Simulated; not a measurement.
# NiGe3: magnetic states

The task, for NiGe3: find which magnetic order is lowest, then follow the energy without spin against volume.

Method: DFT PBE, scalar-relativistic, plane waves, PAW.

2 further runs of the same task are left out: 2 set aside as unsound or not needed.

## 1. The system as given

It takes space group Pm-3m (No. 221, cubic). The conventional cell has a = 4.035 Å, b = 4.035 Å, c = 4.035 Å, α = 90.00°, β = 90.00°, γ = 90.00°. Ge (site symmetry 4/mmm) has 8 Ge at 2.85 Å and 4 Ni at 2.85 Å as nearest neighbours. Ni (site symmetry m-3m) is surrounded by 12 Ge at 2.85 Å.

Coordinates:

```xyz
4
Lattice="4.0352 0.0000 0.0000 0.0000 4.0352 0.0000 0.0000 0.0000 4.0352" Properties=species:S:1:pos:R:3 pbc="T T T"
Ge    0.0000    2.0176    2.0176
Ge    2.0176    0.0000    2.0176
Ge    2.0176    2.0176    0.0000
Ni    0.0000    0.0000    0.0000
```

It is the result of an earlier relaxation at this level (volume 16.43 Å³/atom; gap on the mesh: none (metal)).

This is a hypothetical structure, made by putting the elements on a prototype's sites.

## 2. Magnetic start: large parallel starting moments

Contents of input.yaml:

```yaml
crystal:
  lattice:
    - [4.0351724953, 0.0, 0.0]
    - [0.0, 4.0351724953, 0.0]
    - [0.0, 0.0, 4.0351724953]
  atoms:
    - { symbol: Ge, position: [0.0, 0.5, 0.5] }
    - { symbol: Ge, position: [0.5, 0.0, 0.5] }
    - { symbol: Ge, position: [0.5, 0.5, 0.0] }
    - { symbol: Ni, position: [0.0, 0.0, 0.0], spin: 2.5 }
basis:
  ecutwfc: 420
kpoints:
  mp_grid: { grid: [10, 10, 10] }
hamiltonian:
  xc: pbe
scf:
  occupations: { method: gaussian, width: 0.1 }
  lower_state_search: "off"
output:
  forces: true
  stress: true
  eigenvalues: true
  populations: true
  write_density: true
  write_potential: true
  elf: true
  volumetric_format: npy
magnetization:
  spin_polarized: true
```

Started as:

```console
> dft run input.yaml --threads 1 --pin off --max-ram 2560MiB --backend cpu --events-out ev --progress --plain --runs-dir out
```

The program printed (excerpt; [...] marks lines left out):

```text
Warning: RAYON_NUM_THREADS=1 ignored (pool sized by the plan → 1); use --threads N
[...]
Pseudopotentials: kind: paw
Pseudopotential: Ge, paw, valence charge 14, recommended cutoff 420 eV (normal), Ge.paw
Pseudopotential: Ni, paw, valence charge 18, recommended cutoff 420 eV (normal), Ni.paw
Functional definition: PBE
[...]
Crystal: 4 atoms, lattice volume = 65.703 Å³
Basis set: ecut = 420 eV, 1309 PW (Γ), exchange–correlation on 54×54×54 points (8 copies of the dense FFT grid, shifted against one another)
Bands: 38, of which v1, the nominal top of the filled ones, is band 30 counted from 1 (29 counted from 0)
Symmetry: 48 space group operations
Space group: Pm-3m (ITA 221), of the structure as read, at distance tolerance 4.0e-5 Å
Magnetic group: BNS 221.92 (UNI 1594), of the structure as read, at distance tolerance 4.0e-5 Å
k-points: 56 of 1000
[...]
Starting moments: Σ|m| = 2.5 μB on 1 of 4 sites
[...]
SCF iter   1: F=—  HF=-18724.371096 eV  |F-HF|=—  |Δ(HF+E_count)|=         —  Δρ=2.00e-1 (↑4.43e-2 ↓2.00e-1)  dr2=1.50e1  dr2_m=8.75e0  M=0.254 μB ∫|m|=0.346 μB  β_m=0.30  ethr=3.10e-3  ⟨swp⟩=5.1  Hψ=14024  notcnv=0
[...]
spin=Collinear: Kerker preconditioning applied to the charge; magnetization (m = ρ↑ − ρ↓) channel mixes plain (no charge-response kernel on spin).
[...]
spin-set hold released at iteration 9 (site moments contracting): the magnetisation degrees of freedom join the quasi-Newton model from the next iteration; the mixer history was flushed
[...]
SCF iter  20: F=-18723.570327 eV  HF=-18723.570327 eV  |F-HF|=9.09e-11  |Δ(HF+E_count)|=  4.37e-10  Δρ=3.43e-7 (↑3.43e-7 ↓1.46e-7)  dr2=1.18e-10  dr2_m=1.99e-11  M=0.000 μB ∫|m|=0.000 μB  ethr=5.68e-12  ⟨swp⟩=4.2  Hψ=18518  notcnv=0
WARN: the starting moments were not kept: the SCF closed with an absolute magnetisation of 9.7e-6 μB, where they sum to 2.5 μB in size (1 site). That is at most 0.1 of that sum. Measured as dr2_m measures the in/out step, that magnetisation stands 4.3e-11 eV from none, at or under the [...]
SCF converged after 20 iterations
Magnetization: 0.0000 μB (30.0000 up, 30.0000 down)
Absolute magnetization: 0.0000 μB (∫|ρ↑−ρ↓|, with the PAW one-centre terms)
Spin contamination: 0.0000 ħ² per cell (⟨S²⟩ above its minimum at these occupations)
Per-site moments (μB) at R_I (Å): [(1.0747552261340445e-6, 1.1769853568071798), (1.0747552262139602e-6, 1.1769853568071798), (1.0747552261007307e-6, 1.1769853568071798), (4.487448258187515e-6, 1.1769853568071798)]
Free energy (F): -18723.570327 eV
[...]
E sigma→0 (E₀):  -18723.562934 eV
Entropy (-TS):   -0.014785 eV (-3.696 meV/atom)
Fermi energy:    12.736141 eV
[...]
--- Forces (eV/Å), atoms counted from 1 ---
  atom   1  Ge     0.00000000    -0.00000000     0.00000000
  atom   2  Ge    -0.00000000    -0.00000000     0.00000000
  atom   3  Ge     0.00000000    -0.00000000    -0.00000000
  atom   4  Ni    -0.00000000     0.00000000    -0.00000000
[...]
--- Stress (GPa, compression-positive) ---
       -0.035140       0.000000       0.000000
        0.000000      -0.035140       0.000000
        0.000000       0.000000      -0.035140
  P = ⅓ Tr σ = -0.0351 GPa (-0.351 kbar)
--- Band table (eV; the first three rows and the last of 112) ---
[...]
--- Löwdin populations: 4 sites ---
  site symbol       q [e]    m [muB]
     0     Ge     14.0876     0.0000
     1     Ge     14.0876     0.0000
     2     Ge     14.0876     0.0000
     3     Ni     17.4957     0.0000
  spilling = 0.004027 (of n_electrons = 60.000000)
```

Run time: 17 s. Hardware: 1 thread of Intel Xeon 6975P-C (Granite Rapids), shared host; peak memory 0.49 GiB.

By site:

```tsv
atom	Löwdin electrons
Ge1	14.09
Ge2	14.09
Ge3	14.09
Ni4	17.50
```

The Löwdin counts miss 0.24 of the 60 electrons, which the atomic orbitals do not span, so they are no charges.

Density in a lattice plane of the grid's cell (edges 4.04 and 4.04 Å, at 0.000 of the third edge), which holds Ge and Ni.

Ten even steps from ' ' (0.08 e/Å³) to '@' (61.00 e/Å³):
```
**++::..                                  ..::++
::::..                                      ..::
                                                
                                                
                                                
                                                
                                                
                      ......                    
                    ..==++==..                  
                    ::++##++::                  
                    ..==++==..                  
                      ......                    
                                                
                                                
                                                
                                                
                                                
::::..                                      ..::
**++::..                                  ..::++
@@##--..                                  ..--##
```
Columns run along the first of these edges and rows up along the second, over one cell in 24 and 20 even steps from the bottom left corner. Atoms in the plane (fractional): Ge at (0.50, 0.50), Ni at (0.00, 0.00).

ELF in the same plane.

Values, 12 rows by 12 columns:
```
0.51 0.38 0.23 0.16 0.18 0.16 0.15 0.16 0.18 0.16 0.23 0.38
0.28 0.23 0.17 0.19 0.28 0.31 0.31 0.31 0.28 0.19 0.17 0.23
0.16 0.16 0.19 0.32 0.42 0.41 0.40 0.41 0.42 0.32 0.19 0.16
0.16 0.18 0.28 0.42 0.42 0.37 0.32 0.37 0.42 0.42 0.28 0.18
0.13 0.16 0.31 0.41 0.37 0.13 0.05 0.13 0.37 0.41 0.31 0.16
0.11 0.15 0.31 0.40 0.32 0.05 0.02 0.05 0.32 0.40 0.31 0.15
0.13 0.16 0.31 0.41 0.37 0.13 0.05 0.13 0.37 0.41 0.31 0.16
0.16 0.18 0.28 0.42 0.42 0.37 0.32 0.37 0.42 0.42 0.28 0.18
0.16 0.16 0.19 0.32 0.42 0.41 0.40 0.41 0.42 0.32 0.19 0.16
0.28 0.23 0.17 0.19 0.28 0.31 0.31 0.31 0.28 0.19 0.17 0.23
0.51 0.38 0.23 0.16 0.18 0.16 0.15 0.16 0.18 0.16 0.23 0.38
0.73 0.51 0.28 0.16 0.16 0.13 0.11 0.13 0.16 0.16 0.28 0.51
```
Columns run along the first of these edges and rows up along the second, over one cell in 12 and 12 even steps from the bottom left corner. Atoms in the plane (fractional): Ge at (0.50, 0.50), Ni at (0.00, 0.00).

Both are smooth fields of the valence electrons: close to the nuclei they are not physical.

Result: -4680.8907 eV/atom at zero smearing, pressure -0.04 GPa and no gap on the mesh. The moments have vanished. The log warns that the starting moments were lost.

## 3. Start: antiferromagnetic, doubled cell, propagation vector (0, 0, 1/2)

Contents of input.yaml:

```yaml
crystal:
  lattice:
    - [4.0351724953, 0.0, 0.0]
    - [0.0, 4.0351724953, 0.0]
    - [0.0, 0.0, 8.0703449906]
  atoms:
    - { symbol: Ge, position: [1.0, 0.5, 0.25] }
    - { symbol: Ge, position: [0.5, 0.0, 0.25] }
    - { symbol: Ge, position: [0.5, 0.5, 1.0] }
    - { symbol: Ni, position: [0.0, 0.0, 1.0], spin: 1.0 }
    - { symbol: Ge, position: [1.0, 0.5, 0.75] }
    - { symbol: Ge, position: [0.5, 0.0, 0.75] }
    - { symbol: Ge, position: [0.5, 0.5, 0.5] }
    - { symbol: Ni, position: [0.0, 0.0, 0.5], spin: -1.0 }
basis:
  ecutwfc: 420
kpoints:
  mp_grid: { grid: [10, 10, 5] }
hamiltonian:
  xc: pbe
scf:
  occupations: { method: gaussian, width: 0.1 }
  lower_state_search: "off"
output:
  forces: true
  stress: true
  eigenvalues: true
  populations: true
magnetization:
  spin_polarized: true
```

Started as:

```console
> dft run input.yaml --threads 1 --pin off --max-ram 2560MiB --backend cpu --events-out ev --progress --plain --runs-dir out
```

The program printed (excerpt; [...] marks lines left out):

```text
Warning: RAYON_NUM_THREADS=1 ignored (pool sized by the plan → 1); use --threads N
[...]
[... 4 set-up lines as earlier in the session ...]
[...]
Crystal: 8 atoms, lattice volume = 131.406 Å³
Basis set: ecut = 420 eV, 2587 PW (Γ), exchange–correlation on 54×54×108 points (8 copies of the dense FFT grid, shifted against one another)
Bands: 74, of which v1, the nominal top of the filled ones, is band 60 counted from 1 (59 counted from 0)
Symmetry: 16 space group operations
Space group: P4/mmm (ITA 123), of the structure as read, at distance tolerance 5.1e-5 Å
Magnetic group: BNS 123.348 (UNI 1008), of the structure as read, at distance tolerance 5.1e-5 Å
k-points: 63 of 500
[...]
Starting moments: Σ|m| = 2 μB on 2 of 8 sites
Starting magnetic order: antiferromagnet; a translation exchanges its spin sublattices: spin-degenerate at every k-point
[...]
WARN: the starting moments were not kept: the SCF closed with an absolute magnetisation of 3.7e-6 μB, where they sum to 2 μB in size (2 sites). That is at most 0.1 of that sum. Measured as dr2_m measures the in/out step, that magnetisation stands 9.5e-13 eV from none, at or under the [...]
Fermi energy:    12.736139 eV
[...]
--- Forces (eV/Å), atoms counted from 1 ---
  atom   1  Ge    -0.00000000     0.00000000     0.00000000
  atom   2  Ge     0.00000000     0.00000000     0.00000000
  atom   3  Ge     0.00000000     0.00000000     0.00000000
  atom   4  Ni    -0.00000000     0.00000000     0.00000000
  atom   5  Ge     0.00000000    -0.00000000    -0.00000000
  atom   6  Ge     0.00000000     0.00000000    -0.00000000
  atom   7  Ge     0.00000000     0.00000000     0.00000000
  atom   8  Ni     0.00000000     0.00000000     0.00000000
[...]
--- Stress (GPa, compression-positive) ---
       -0.035112       0.000000       0.000000
        0.000000      -0.035112       0.000000
        0.000000       0.000000      -0.035108
  P = ⅓ Tr σ = -0.0351 GPa (-0.351 kbar)
--- Band table (eV; the first three rows and the last of 126) ---
[...]
--- Löwdin populations: 8 sites ---
  site symbol       q [e]    m [muB]
     0     Ge     14.0876     0.0000
     1     Ge     14.0876     0.0000
     2     Ge     14.0876     0.0000
     3     Ni     17.4957    -0.0000
     4     Ge     14.0876     0.0000
     5     Ge     14.0876     0.0000
     6     Ge     14.0876    -0.0000
     7     Ni     17.4957     0.0000
  spilling = 0.004027 (of n_electrons = 120.000000)
```

Wall time 36 s (1 thread of Intel Xeon 6975P-C (Granite Rapids), shared host); peak memory 0.95 GiB.

Read-out: -4680.8907 eV/atom at zero smearing, pressure -0.04 GPa and no gap on the mesh. The moments have vanished. The log warns that the starting moments were lost.

## 4. Which state is lowest

All runs keep the base geometry. A propagation vector, in units of the reciprocal vectors, doubles the cell. Energies are extrapolated to zero smearing. The moments by site are integrated in spheres around the atoms, sized by the neighbour distance.

```tsv
start	ends	energy above the lowest (meV/atom)	site moments (μB)	gap on the mesh (eV)	pressure (GPa)	CPU time
no spin	non-magnetic (imposed)	0.00	none	metal	0.0	14 s
large parallel starting moments	non-magnetic	0.00	none over 0.05	metal	0.0	18 s
antiferromagnetic, doubled cell, propagation vector (0, 0, 1/2)	non-magnetic	0.00	none over 0.05	metal	0.0	36 s
```

[end of part 1 of 2]
